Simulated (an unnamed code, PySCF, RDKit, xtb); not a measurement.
# CH5InO3: ranking a sample of isomers, part 3 of 3

A sample of isomers of CH5InO3 is drawn. Aim: find which of them has the lowest free energy at 298.15 K, then its properties. The sample is small against all isomers, and the most stable one of this formula need not be in it. One structure proposed beforehand is put among the starts (marked given), to see whether the search confirms or beats it.

xtb, the unnamed code and PySCF; isolated molecules. The steps go on from the part before.

## (12) c428a at CCSD(T)/def2-SVP

input.yaml

```yaml
crystal:
  periodic: [false, false, false]
  atoms:
    - {symbol: C, position_ang: [0.508034, -1.762340, -0.465604]}
    - {symbol: In, position_ang: [-0.182695, 0.934175, 0.618754]}
    - {symbol: O, position_ang: [0.564436, -0.910583, 0.637502]}
    - {symbol: O, position_ang: [-0.261310, 1.962477, 2.310890]}
    - {symbol: O, position_ang: [-0.811740, 1.799136, -1.068701]}
    - {symbol: H, position_ang: [1.297140, -2.529631, -0.368531]}
    - {symbol: H, position_ang: [0.675750, -1.258560, -1.440177]}
    - {symbol: H, position_ang: [-0.458056, -2.300332, -0.540230]}
    - {symbol: H, position_ang: [-0.620595, 2.843748, 2.150668]}
    - {symbol: H, position_ang: [-0.710954, 1.221909, -1.834571]}
basis:
  gaussian:
    orbitals: def2-SVP
correlation:
  method: ccsd_t
  frozen_orbitals: {In: 4, C: 1, O: 1, H: 0}
```

Launch:

```
$ dft run input.yaml --threads 2 --pin off --max-ram 5220MiB --events-out events.jsonl --progress --plain --runs-dir runs
```

Output, shortened:

```text
Warning: RAYON_NUM_THREADS=2 ignored (pool sized by the plan → 2); use --threads N
Functional definition: HF
  name "HF"
[...]
1134 factors; integrals over basis functions are off by at most 1.1e-3 eV
[...]
mean field -12364.00638535 eV, -454.3688540370 hartree, gradient 2.6e-6 eV, S^2 0.000000; 0 other end points of the search recorded, 0 dependent functions left out
8 core orbitals not correlated: weight in the atoms' cores, before any rotation towards them, 1.000 or more for the frozen orbitals, at most 0.000 for the correlated occupied ones
reference -12364.00638535 eV, -454.3688540370 hartree; 20, 20 occupied and 79, 79 virtual orbitals, 1134 factors
second order -21.82077494 eV of doubles, -0.00000000 eV of singles
cycle   1  -21.81871637 eV  change    2.1e-3 eV  update   1.3e-1
[...]
cycle  10  -22.57942942 eV  change   -3.1e-5 eV  update   2.4e-5
perturbative correction -0.57660166 eV, -0.0211897203 hartree
Total energy: -12387.16241643 eV, -455.2198224835 hartree
```

Wall time 14 s (2 threads of Arm Neoverse V2, shared host).

## (13) Free energies and the winner

Energies in kcal/mol from c505ar; G adds the thermal terms to the CCSD(T)/def2-SVP + MP2/def2-TZVPP - MP2/def2-SVP energy. The columns left of the relaxed level are at the tight-binding geometries, except for labels with r, relaxed at the screening level.

```
 label                     SMILES     spin  r2SCAN-D4/def2-SVP  PBE0-D4/def2-SVP  HF/def2-SVP  MP2/def2-SVP  CCSD(T)/def2-SVP + MP2/def2-TZVPP - MP2/def2-SVP     G  share at equilibrium     T1
c505ar   [OH][CH2][OH].[OH][In] ‡  singlet                 0.0               0.0          0.0           0.0                                               0.0   0.0               100.0 %  0.013
 c428a         C[O][In]([OH])[OH]  singlet                29.0              30.5         24.5          16.7                                              19.9  15.3               < 0.1 %  0.016
c197ar  [OH][CH]1[O][InH2][OH]1 ‡  singlet                26.8              28.4         23.0          25.1                                              33.5  28.5               < 0.1 %  0.013
```

‡ marks the bonded skeleton alone, with all bonds drawn single: no Lewis structure was assigned that passes a check against the bond lengths.

Lowest found: c505ar, `[OH][CH2][OH].[OH][In]` ‡, a singlet of point group C1. Bond lengths: In2–O3 2.112 Å, C1–O4 1.353 Å, C1–O5 1.443 Å, O3–H6 0.962 Å, C1–H7 1.105 Å, C1–H8 1.104 Å, O4–H9 1.001 Å, O5–H10 0.967 Å. Angles: O4–C1–O5 112.2°, In2–O3–H6 120.9°, C1–O4–H9 104.0°, O4–C1–H7 113.7°, O4–C1–H8 109.7°, O5–C1–H7 103.3°, O5–C1–H8 108.2°, C1–O5–H10 107.0°, H7–C1–H8 109.4°.

```xyz
10

C    -0.1336   -1.2439   -2.3003
In    1.4518   -1.1904    0.7242
O    -0.6501   -1.1608    0.5227
O    -1.0201   -0.3225   -1.8571
O     1.1971   -1.0084   -1.7940
H    -1.2221   -1.2928    1.2853
H    -0.3552   -2.2724   -1.9627
H    -0.0924   -1.2202   -3.4036
H    -1.1172   -0.5280   -0.8822
H     1.4677   -0.1332   -2.1045
```

‡ marks the bonded skeleton alone, with all bonds drawn single: no Lewis structure was assigned that passes a check against the bond lengths.

## (14) Density, orbitals and dipole (PBE0/def2-TZVPD)

input.yaml

```yaml
crystal:
  periodic: [false, false, false]
  atoms:
    - symbol: C
      position_ang: [-0.133560, -1.243900, -2.300293]
    - symbol: In
      position_ang: [1.451840, -1.190385, 0.724190]
    - symbol: O
      position_ang: [-0.650071, -1.160775, 0.522730]
    - symbol: O
      position_ang: [-1.020080, -0.322515, -1.857098]
    - symbol: O
      position_ang: [1.197055, -1.008376, -1.793977]
    - symbol: H
      position_ang: [-1.222054, -1.292797, 1.285285]
    - symbol: H
      position_ang: [-0.355198, -2.272414, -1.962738]
    - symbol: H
      position_ang: [-0.092412, -1.220222, -3.403630]
    - symbol: H
      position_ang: [-1.117203, -0.527989, -0.882210]
    - symbol: H
      position_ang: [1.467746, -0.133231, -2.104524]
basis:
  gaussian: {orbitals: def2-TZVPD}
hamiltonian: {xc: {name: PBE0}}
output: {forces: true, orbitals: {seedname: orbitals}}
```

Launch:

```
$ dft run input.yaml --threads 2 --pin off --max-ram 5220MiB --events-out events.jsonl --progress --plain --runs-dir runs
```

Output, shortened:

```text
Warning: RAYON_NUM_THREADS=2 ignored (pool sized by the plan → 2); use --threads N
[... 2 set-up lines as earlier in the session ...]
[...]
1494 factors; their error is unknown
[...]
mean field -12430.25930628 eV, -456.8036039733 hartree, gradient 1.8e-5 eV, S^2 0.000000; 0 other end points of the search recorded, 0 dependent functions left out
[...]
reference -12430.25935345 eV, -456.8036057070 hartree; 28, 28 occupied and 230, 230 virtual orbitals, 1494 factors
[...]
Atom 5 at    -1.222054    -1.292797     1.285285 Å, force     0.109125     0.025719    -0.124682 eV/Å
Atom 6 at    -0.355198    -2.272414    -1.962738 Å, force     0.025762     0.296754    -0.072536 eV/Å
Atom 7 at    -0.092412    -1.220222    -3.403630 Å, force    -0.039532     0.029854     0.316038 eV/Å
Atom 8 at    -1.117203    -0.527989    -0.882210 Å, force    -0.044111     0.099437    -0.087409 eV/Å
Atom 9 at     1.467746    -0.133231    -2.104524 Å, force    -0.025583    -0.133346     0.032897 eV/Å
Dipole moment:     0.347609    -0.070271     0.130625 e Å
```

Wall time 9 s (2 threads of Arm Neoverse V2, shared host); peak memory 0.81 GiB.

## (15) Frequencies after a tight-binding relaxation (GFN2-xTB)

start.xyz

```xyz
10
c505ar
C     -0.133560    -1.243900    -2.300293
In     1.451840    -1.190385     0.724190
O     -0.650071    -1.160775     0.522730
O     -1.020080    -0.322515    -1.857098
O      1.197055    -1.008376    -1.793977
H     -1.222054    -1.292797     1.285285
H     -0.355198    -2.272414    -1.962738
H     -0.092412    -1.220222    -3.403630
H     -1.117203    -0.527989    -0.882210
H      1.467746    -0.133231    -2.104524
```

Launch:

```
$ xtb start.xyz --gfn 2 --ohess tight
```

Output, shortened:

```text
[...]
         ::                     SUMMARY                     ::
         :::::::::::::::::::::::::::::::::::::::::::::::::::::
         :: total energy             -18.188165925075 Eh    ::
         :: gradient norm              0.000173935258 Eh/a0 ::
         :: HOMO-LUMO gap              6.321583554157 eV    ::
         ::.................................................::
         :: SCC energy               -18.281836438032 Eh    ::
         :: -> isotropic ES            0.096871820177 Eh    ::
         :: -> anisotropic ES         -0.003587362439 Eh    ::
         :: -> anisotropic XC         -0.003539961468 Eh    ::
         :: -> dispersion             -0.005655127600 Eh    ::
         :: repulsion energy           0.093670512957 Eh    ::
         :: add. restraining           0.000000000000 Eh    ::
         :: total charge              -0.000000000000 e     ::
         :::::::::::::::::::::::::::::::::::::::::::::::::::::
[...]
          | TOTAL ENERGY              -18.188165925075 Eh   |
          | TOTAL ENTHALPY            -18.113029078036 Eh   |
          | TOTAL FREE ENERGY         -18.155371824583 Eh   |
          | GRADIENT NORM               0.000173940014 Eh/α |
[...]
```

## (16) Electronic excitations (TD-CAM-B3LYP/def2-SVPD)

An in-house driver calls PySCF's response routines at TD-CAM-B3LYP/def2-SVPD; it has no typed input.

Output:

```text
coarse grid: 41168 points
cycle   1  E = -455.9683980184  dE = -2.043e+01  |g| = 1.837e+00  |ddm| = 1.460e+01
cycle   2  E = -456.1091772007  dE = -1.408e-01  |g| = 1.779e+00  |ddm| = 8.997e+00
cycle   3  E = -456.6485577623  dE = -5.394e-01  |g| = 4.240e-01  |ddm| = 2.419e+00
cycle   4  E = -456.6810146685  dE = -3.246e-02  |g| = 8.460e-02  |ddm| = 3.998e-01
cycle   5  E = -456.6821615149  dE = -1.147e-03  |g| = 4.020e-02  |ddm| = 1.443e-01
cycle   6  E = -456.6824491286  dE = -2.876e-04  |g| = 4.557e-03  |ddm| = 3.990e-02
cycle   7  E = -456.6824564804  dE = -7.352e-06  |g| = 9.818e-04  |ddm| = 1.224e-02
final grid: 85736 points
cycle   8  E = -456.6824249839  dE = -3.155e-07  |g| = 7.303e-04  |ddm| = 3.886e-03
cycle   9  E = -456.6824249635  dE =  2.034e-08  |g| = 8.893e-04  |ddm| = 1.504e-03
cycle  10  E = -456.6824251083  dE = -1.448e-07  |g| = 1.270e-04  |ddm| = 6.761e-04
cycle  11  E = -456.6824251118  dE = -3.534e-09  |g| = 3.575e-05  |ddm| = 1.444e-04
cycle  12  E = -456.6824251123  dE = -4.607e-10  |g| = 1.857e-05  |ddm| = 8.420e-05
converged SCF energy = -456.6824251123

Static polarisability (au): isotropic 72.950, principal 63.963 73.064 81.824

Singlet excitations
state   eV       nm        f      main configurations
  1   4.6595    266.1   0.16658   H->L 0.97
  2   5.2704    235.2   0.22938   H->L+1 0.96
  3   6.0567    204.7   0.14502   H-1->L 0.35, H->L+3 0.33, H->L+2 0.17
  4   6.3282    195.9   0.06054   H->L+2 0.60, H-1->L 0.22
  5   6.4170    193.2   0.25095   H->L+3 0.51, H->L+2 0.19, H-1->L+1 0.12
  6   6.5822    188.4   0.13114   H-1->L+1 0.47, H-2->L+1 0.20, H->L+3 0.11
  7   6.7110    184.7   0.00344   H-2->L 0.75, H-1->L 0.21
  8   7.1000    174.6   0.06049   H-3->L 0.63, H-4->L 0.12

Triplet excitations (Tamm-Dancoff, eV): 3.3139 4.0552 5.3048
```

The roots found:

```
excited state  energy (eV)  strength
            1        4.660    0.1666
            2        5.270    0.2294
            3        6.057    0.1450
            4        6.328    0.0605
            5        6.417    0.2510
            6        6.582    0.1311
            7        6.711    0.0034
            8        7.100    0.0605
```

## (17) The cation at the same geometry (PBE0/def2-TZVPD)

input.yaml

```yaml
crystal:
  periodic: [false, false, false]
  atoms:
    - {symbol: C, position_ang: [-0.133560, -1.243900, -2.300293]}
    - {symbol: In, position_ang: [1.451840, -1.190385, 0.724190]}
    - {symbol: O, position_ang: [-0.650071, -1.160775, 0.522730]}
    - {symbol: O, position_ang: [-1.020080, -0.322515, -1.857098]}
    - {symbol: O, position_ang: [1.197055, -1.008376, -1.793977]}
    - {symbol: H, position_ang: [-1.222054, -1.292797, 1.285285]}
    - {symbol: H, position_ang: [-0.355198, -2.272414, -1.962738]}
    - {symbol: H, position_ang: [-0.092412, -1.220222, -3.403630]}
    - {symbol: H, position_ang: [-1.117203, -0.527989, -0.882210]}
    - {symbol: H, position_ang: [1.467746, -0.133231, -2.104524]}
basis:
  gaussian: {orbitals: def2-TZVPD}
total_charge: 1
magnetization: {spin_polarized: true, initial_magnetization: 1}
hamiltonian: {xc: {name: PBE0}}
```

Launch:

```
$ dft run input.yaml --threads 2 --pin off --max-ram 5220MiB --events-out events.jsonl --progress --plain --runs-dir runs
```

Output, shortened:

```text
Warning: RAYON_NUM_THREADS=2 ignored (pool sized by the plan → 2); use --threads N
[... 2 set-up lines as earlier in the session ...]
[...]
1494 factors; their error is unknown
[...]
mean field -12421.67617315 eV, -456.4881796487 hartree, gradient 3.1e-5 eV, S^2 0.759789; 4 other end points of the search recorded, 0 dependent functions left out
reference -12421.67621422 eV, -456.4881811580 hartree; 28, 27 occupied and 230, 231 virtual orbitals, 1494 factors
Total energy: -12421.67621422 eV, -456.4881811580 hartree
```

It took 18 s on 2 threads of Arm Neoverse V2, shared host; peak memory 0.97 GiB.

Difference from the parent: 8.58 eV.

## (18) The anion at the same geometry (PBE0/def2-TZVPD)

input.yaml

```yaml
crystal:
  periodic: [false, false, false]
  atoms:
    - symbol: C
      position_ang: [-0.133560, -1.243900, -2.300293]
    - symbol: In
      position_ang: [1.451840, -1.190385, 0.724190]
    - symbol: O
      position_ang: [-0.650071, -1.160775, 0.522730]
    - symbol: O
      position_ang: [-1.020080, -0.322515, -1.857098]
    - symbol: O
      position_ang: [1.197055, -1.008376, -1.793977]
    - symbol: H
      position_ang: [-1.222054, -1.292797, 1.285285]
    - symbol: H
      position_ang: [-0.355198, -2.272414, -1.962738]
    - symbol: H
      position_ang: [-0.092412, -1.220222, -3.403630]
    - symbol: H
      position_ang: [-1.117203, -0.527989, -0.882210]
    - symbol: H
      position_ang: [1.467746, -0.133231, -2.104524]
basis:
  gaussian: {orbitals: def2-TZVPD}
total_charge: -1
magnetization: {spin_polarized: true, initial_magnetization: 1}
hamiltonian: {xc: {name: PBE0}}
scf: {lower_state_search: "off"}
```

Launch:

```
$ dft run input.yaml --threads 2 --pin off --max-ram 5220MiB --events-out events.jsonl --progress --plain --runs-dir runs
```

Output, shortened:

```text
Warning: RAYON_NUM_THREADS=2 ignored (pool sized by the plan → 2); use --threads N
[... 2 set-up lines as earlier in the session ...]
[...]
1494 factors; their error is unknown
[...]
mean field -12430.14649365 eV, -456.7994581858 hartree, gradient 4.6e-6 eV, S^2 0.754396; 0 other end points of the search recorded, 0 dependent functions left out
reference -12430.14653680 eV, -456.7994597715 hartree; 29, 28 occupied and 229, 230 virtual orbitals, 1494 factors
Total energy: -12430.14653680 eV, -456.7994597715 hartree
Checks for a lower state left out: stability, starts, cluster_reference, orbital_swaps, neighbouring_geometries, increment
```

Wall time 9.9 s (2 threads of Arm Neoverse V2, shared host); peak memory 0.88 GiB.

Parent less the species with the added electron: -0.11 eV. The extra electron isn't bound at this geometry, so the number measures the basis, not the molecule.

## (19) The triplet at the same geometry (PBE0/def2-TZVPD)

Edit input.yaml of step 18 so:

```diff
@@ -25,5 +25,3 @@
   gaussian: {orbitals: def2-TZVPD}
-total_charge: -1
-magnetization: {spin_polarized: true, initial_magnetization: 1}
-hamiltonian: {xc: {name: PBE0}}
-scf: {lower_state_search: "off"}
+magnetization: {spin_polarized: true, initial_magnetization: 2}
+hamiltonian: {xc: pbe0}
```

Launch:

```
$ dft run input.yaml --threads 2 --pin off --max-ram 5220MiB --events-out events.jsonl --progress --plain --runs-dir runs
```

Output, shortened:

```text
Warning: RAYON_NUM_THREADS=2 ignored (pool sized by the plan → 2); use --threads N
[... 2 set-up lines as earlier in the session ...]
[...]
1494 factors; their error is unknown
[...]
mean field -12427.02626323 eV, -456.6847918326 hartree, gradient 4.0e-5 eV, S^2 2.004856; 2 other end points of the search recorded, 0 dependent functions left out
reference -12427.02631251 eV, -456.6847936437 hartree; 29, 27 occupied and 229, 231 virtual orbitals, 1494 factors
Total energy: -12427.02631251 eV, -456.6847936437 hartree
```

It took 15 s on 2 threads of Arm Neoverse V2, shared host; peak memory 0.97 GiB.

It lies 3.23 eV above the singlet.

## (20) Outcome

What follows sums up all 3 parts.

| quantity | value |
| --- | --- |
| lowest structure found | [OH][CH2][OH].[OH][In] ‡, singlet, C1 |
| next finalist | C[O][In]([OH])[OH], singlet, 15.3 kcal/mol higher in G |
| share at equilibrium, among the finalists | 100.0 % |
| funnel | 13 starts, 9 minima at GFN2-xTB, 10 screening runs, 2 rescued, 4 relaxed, 3 ranked |
| harmonic wavenumbers, lowest and highest (PBE0-D4/def2-SVP) | 51 and 3913 cm⁻¹ |
| rotational constants, same geometry | 0.1817, 0.04883, 0.04013 cm⁻¹ |
| dipole moment (PBE0/def2-TZVPD) | 1.82 D |
| HOMO energy (PBE0/def2-TZVPD) | -6.60 eV |
| LUMO energy (PBE0/def2-TZVPD) | -1.27 eV |
| HOMO–LUMO gap (PBE0/def2-TZVPD) | 5.33 eV |
| lowest excitation (TD-CAM-B3LYP/def2-SVPD) | 4.66 eV (f = 0.167) |
| strongest of the states computed, same level | 6.42 eV (f = 0.251) |
| lowest triplet excitation, same level, Tamm-Dancoff | 3.31 eV |
| vertical ionisation energy | 8.58 eV |
| vertical electron affinity | -0.11 eV (unbound: the value depends on the basis) |
| vertical triplet less singlet | +3.23 eV |

In words: The search ends on `[OH][CH2][OH].[OH][In]` ‡. Spin-orbit coupling, which matters for elements this heavy, is left out. One minimum inside the window was never screened. The search beats the structure proposed beforehand. Lowest found is not proven lowest: the search is finite, and each finalist counts with one conformer. Only 6 drawn patterns were tried, so whole families of isomers are missing, and the result ranks this sample alone.

‡ marks the bonded skeleton alone, with all bonds drawn single: no Lewis structure was assigned that passes a check against the bond lengths.
